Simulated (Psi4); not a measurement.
**CBrCl3 (bromotrichloromethane): r2SCAN/def2-SVP**

Aim: the energy change on altering one bond length of CBrCl3 (bromotrichloromethane) at r2SCAN/def2-SVP, from 2 runs. 

The calculation is run with Psi4 1.11.

12 further runs of the same task are left out: 11 that didn't finish, 1 set aside as unsound or not needed. Runs told in other sessions of the task aren't counted.

## 1. The system as given

The species is CBrCl3 (5 atoms), meant as a singlet with charge 0. SMILES: `ClC(Cl)(Cl)Br`. Geometry: relaxed at PBE0-D4/def2-TZVP.

Bond lengths: Cl1–C2 1.759 Å, C2–Cl3 1.759 Å, C2–Cl4 1.759 Å, C2–Br5 1.945 Å. Angles: Cl1–C2–Cl3 109.7°, Cl1–C2–Cl4 109.7°, Cl1–C2–Br5 109.3°, Cl3–C2–Cl4 109.7°, Cl3–C2–Br5 109.3°, Cl4–C2–Br5 109.3°.

## 2. Energy and gradient at r2SCAN/def2-SVP

File cbrcl3.json:

```json
{
 "schema_name": "qcschema_input",
 "schema_version": 1,
 "molecule": {
  "schema_name": "qcschema_molecule",
  "schema_version": 2,
  "symbols": ["Cl", "C", "Cl", "Cl", "Br"],
  "geometry": [0.35341658, -0.93497979, 3.19777565, -0.04643057, -0.05958306, 0.01606267, -3.20353932, 0.83773449, -0.51016936, 0.73376176, -2.61917931, -1.95607441, 2.16279155, 2.77604547, -0.74759455],
  "molecular_charge": 0,
  "molecular_multiplicity": 1,
  "fix_symmetry": "c1"
 },
 "driver": "gradient",
 "model": {
  "method": "r2scan",
  "basis": "def2-SVP"
 },
 "keywords": {
  "reference": "rks",
  "puream": true,
  "e_convergence": 1e-09,
  "d_convergence": 1e-08,
  "scf_type": "pk",
  "dft_radial_points": 99,
  "dft_spherical_points": 590,
  "scf_properties": ["MAYER_INDICES", "DIPOLE", "QUADRUPOLE"]
 }
}
```

On the command line:

```console
$ psi4 --qcschema cbrcl3.json -n 1 --memory 2200MB
```

stdout (excerpt; [...] marks lines left out):

```text
[...]
  Running in c1 symmetry.
[...]
  Nuclear repulsion =  621.286900244032950
[...]
  Multiplicity = 1
[...]
  Nalpha       = 46
  Nbeta        = 46
[...]
    Number of basis functions: 100
[...]
   @RKS iter   1: -3991.62474072078430   -9.34945e-01   1.40146e-02 ADIIS/DIIS
[...]
   @RKS iter  11: -3991.94117201504105    2.27374e-12   6.32122e-10 DIIS
[...]
    Orbital Energies [Eh]
    ---------------------
    Doubly Occupied:
       1A   -482.184650     2A   -101.203228     3A   -101.203226
       4A   -101.203162     5A    -62.295499     6A    -56.092791
       7A    -56.088638     8A    -56.088638     9A    -10.271522
      10A     -9.405259    11A     -9.405257    12A     -9.405230
      13A     -8.654540    14A     -7.157392    15A     -7.157390
      16A     -7.157374    17A     -7.145116    18A     -7.145114
      19A     -7.145108    20A     -7.145086    21A     -7.145073
      22A     -7.145070    23A     -6.466204    24A     -6.450108
      25A     -6.450108    26A     -2.562720    27A     -2.558625
      28A     -2.558624    29A     -2.546840    30A     -2.546840
      31A     -0.939820    32A     -0.819442    33A     -0.819440
      34A     -0.770912    35A     -0.593146    36A     -0.478471
[...]
  @RKS Final Energy: -3991.94117201504105
   => Energetics <=
    Nuclear Repulsion Energy =            621.2869002440329496
    One-Electron Energy =               -6777.4172427396570129
    Two-Electron Energy =                2345.5824226437034667
    DFT Exchange-Correlation Energy =    -181.3932521631205930
    Empirical Dispersion Energy =           0.0000000000000000
    VV10 Nonlocal Energy =                  0.0000000000000000
    Total Energy =                      -3991.9411720150410474
[...]
 Multipole Moments:
 ------------------------------------------------------------------------------------
     Multipole            Electronic (a.u.)      Nuclear  (a.u.)        Total (a.u.)
 ------------------------------------------------------------------------------------
 L = 1.  Multiply by 2.5417464519 to convert [e a0] to [Debye]
 Dipole X            :          5.7168014           -5.7169253           -0.0001239
 Dipole Y            :          7.3377728           -7.3379256           -0.0001528
 Dipole Z            :         -1.9760666            1.9761202            0.0000536
 Magnitude           :                                                    0.0002039
 L = 2.  Multiply by 1.3450342976 to convert [e a0^2] to [Debye ang]
 Quadrupole XX       :       -377.3376048          332.9194963          -44.4181086
 Quadrupole XY       :       -104.6624516          104.9975368            0.3350852
[...]
  -Total Gradient:
     Atom            X                  Y                   Z
    ------   -----------------  -----------------  -----------------
       1       -0.001247437741     0.002121182081    -0.008450911373
       2       -0.000382784624    -0.000493125150     0.000128659701
       3        0.008283970165    -0.002625560786     0.001459202200
       4       -0.002253669267     0.006627697563     0.005327320304
       5       -0.004929611149    -0.006329855023     0.001702961390
[...]
```

The result, in JSON:

```text
{
 "driver": "gradient",
 "model": {
  "method": "r2scan",
  "basis": "def2-SVP"
 },
 "success": true,
 "return_result": [-0.0012474377409271396, 0.002121182081017234, -0.008450911373365677, -0.000382784624304848, -0.0004931251497158617, 0.00012865970106638175, 0.00828397016491389, -0.002625560786003775, 0.0014592022004941245, -0.0022536692669852462, 0.006627697563470841, 0.005327320304287966, -0.004929611148580065, -0.006329855023351608, 0.0017029613897173827],
 "properties": {
  "calcinfo_nbasis": 100,
  "calcinfo_nmo": 100,
  "calcinfo_nalpha": 46,
  "calcinfo_nbeta": 46,
  "calcinfo_natom": 5,
  "nuclear_repulsion_energy": 621.286900244033,
  "return_energy": -3991.941172015041,
  "return_gradient": [-0.0012474377409271396, 0.002121182081017234, -0.008450911373365677, -0.000382784624304848, -0.0004931251497158617, 0.00012865970106638175, 0.00828397016491389, -0.002625560786003775, 0.0014592022004941245, -0.0022536692669852462, 0.006627697563470841, 0.005327320304287966, -0.004929611148580065, -0.006329855023351608, 0.0017029613897173827],
  "scf_one_electron_energy": -6777.417242739657,
  "scf_two_electron_energy": 2345.5824226437035,
  "scf_xc_energy": -181.3932521631206,
  "scf_dipole_moment": [-0.0001238666014344858, -0.00015281610165374104, 5.360142909660581e-05],
  "scf_total_energy": -3991.941172015041,
  "scf_total_gradient": [-0.0012474377409271396, 0.002121182081017234, -0.008450911373365677, -0.000382784624304848, -0.0004931251497158617, 0.00012865970106638175, 0.00828397016491389, -0.002625560786003775, 0.0014592022004941245, -0.0022536692669852462, 0.006627697563470841, 0.005327320304287966, -0.004929611148580065, -0.006329855023351608, 0.0017029613897173827],
  "scf_iterations": 11
 }
}
```

It took 42 s on 1 thread of Intel Xeon Platinum 8259CL at 2.50GHz (Skylake/Cascade Lake), shared host; peak memory 1.1 GiB.

## 3. The distorted shape: the energy at r2SCAN/def2-SVP

File job.inp:

```
memory 2.2 GB

molecule {
  0 1
  Cl
  C 1 r2
  Cl 2 r3 1 a3
  Cl 2 r4 1 a4 3 d4
  Br 2 r5 1 a5 4 d5

  r2 = 1.759026
  r3 = 2.2867
  a3 = 109.68606
  r4 = 1.759031
  a4 = 109.68574
  d4 = -120.52936
  r5 = 1.944654
  a5 = 109.25666
  d5 = -119.73508
  symmetry c1
  no_reorient
  no_com
}

set globals {
  puream true
  e_convergence 1e-09
  d_convergence 1e-08
  scf_type pk
  dft_radial_points 99
  dft_spherical_points 590
}

e_tot, wfn = energy('r2scan/def2-SVP', return_wfn=True)
oeprop(wfn, 'LOWDIN_CHARGES', 'MULLIKEN_CHARGES', 'DIPOLE', title='R2SCAN')
```

On the command line:

```console
$ psi4 -i job.inp -o job.out -n 1
```

job.out (excerpt; [...] marks lines left out):

```text
[...]
  Running in c1 symmetry.
[...]
  Nuclear repulsion =  586.862851547470882
[...]
  Multiplicity = 1
[...]
  Nalpha       = 46
  Nbeta        = 46
[...]
    Number of basis functions: 100
[...]
   @RKS iter   1: -3991.58120388338057   -1.22786e+00   1.39934e-02 DIIS/ADIIS
[...]
   @RKS iter  12: -3991.90395541660337   -4.54747e-12   7.92450e-09 DIIS
[...]
  @RKS Final Energy: -3991.90395541660337
   => Energetics <=
    Nuclear Repulsion Energy =            586.8628515474708820
    One-Electron Energy =               -6708.2789612471578948
    Two-Electron Energy =                2310.7604718681768645
    DFT Exchange-Correlation Energy =    -181.2483175850933037
    Empirical Dispersion Energy =           0.0000000000000000
    VV10 Nonlocal Energy =                  0.0000000000000000
    Total Energy =                      -3991.9039554166033668
[...]
 Multipole Moments:
 ------------------------------------------------------------------------------------
     Multipole            Electronic (a.u.)      Nuclear  (a.u.)        Total (a.u.)
 ------------------------------------------------------------------------------------
 L = 1.  Multiply by 2.5417464519 to convert [e a0] to [Debye]
 Dipole X            :          7.8347807           -7.7954756            0.0393051
 Dipole Y            :          5.8358843           -4.9893062            0.8465780
 Dipole Z            :          2.6652695           -2.9443215           -0.2790520
 Magnitude           :                                                    0.8922495
[...]
  Mulliken Charges: (a.u.)
   Center  Symbol    Alpha    Beta     Spin     Total
       1    CL     8.48387  8.48387  0.00000  0.03226
       2     C     3.00119  3.00119  0.00000 -0.00238
       3    CL     8.57877  8.57877  0.00000 -0.15754
       4    CL     8.48387  8.48387  0.00000  0.03226
       5    BR    17.45230 17.45230  0.00000  0.09540
   Total alpha = 46.00000, Total beta = 46.00000, Total charge =  0.00000
  Lowdin Charges: (a.u.)
   Center  Symbol    Alpha    Beta     Spin     Total
       1    CL     8.41859  8.41859  0.00000  0.16281
[...]
```

Run time: 33 s. Hardware: 1 thread of Intel Xeon Platinum 8259CL at 2.50GHz (Skylake/Cascade Lake), shared host; peak memory 1.1 GiB.

## 4. Summary of results

Level: r2SCAN/def2-SVP.

| quantity | value |
| --- | --- |
| first shape: total energy | -3991.94117 Eh |
| first shape: dipole moment | 0.00 D |
| first shape: HOMO energy | -7.50 eV |
| first shape: LUMO energy | -2.48 eV |
| first shape: HOMO–LUMO gap | 5.02 eV |
| first shape: largest force on an atom | 0.453 eV/Å |
| distorted shape: total energy | -3991.90396 Eh |
| distorted shape: dipole moment | 2.27 D |
| distorted shape: HOMO energy | -7.33 eV |
| distorted shape: LUMO energy | -4.63 eV |
| distorted shape: HOMO–LUMO gap | 2.70 eV |
| energy change with the C2–Cl3 bond stretched from 1.759 to 2.287 Å | 1.013 eV |

With the C2–Cl3 bond stretched from 1.759 to 2.287 Å the energy rises by 1.01 eV (98 kJ/mol). The first shape isn't relaxed at this level, so the change isn't measured from a minimum. The largest force (first shape) is 0.45 eV/Å: the shape isn't a stationary point for this species at this level. Mulliken charges (distorted shape) run from -0.16 on Cl3 to +0.10 on Br5; they depend strongly on the basis.
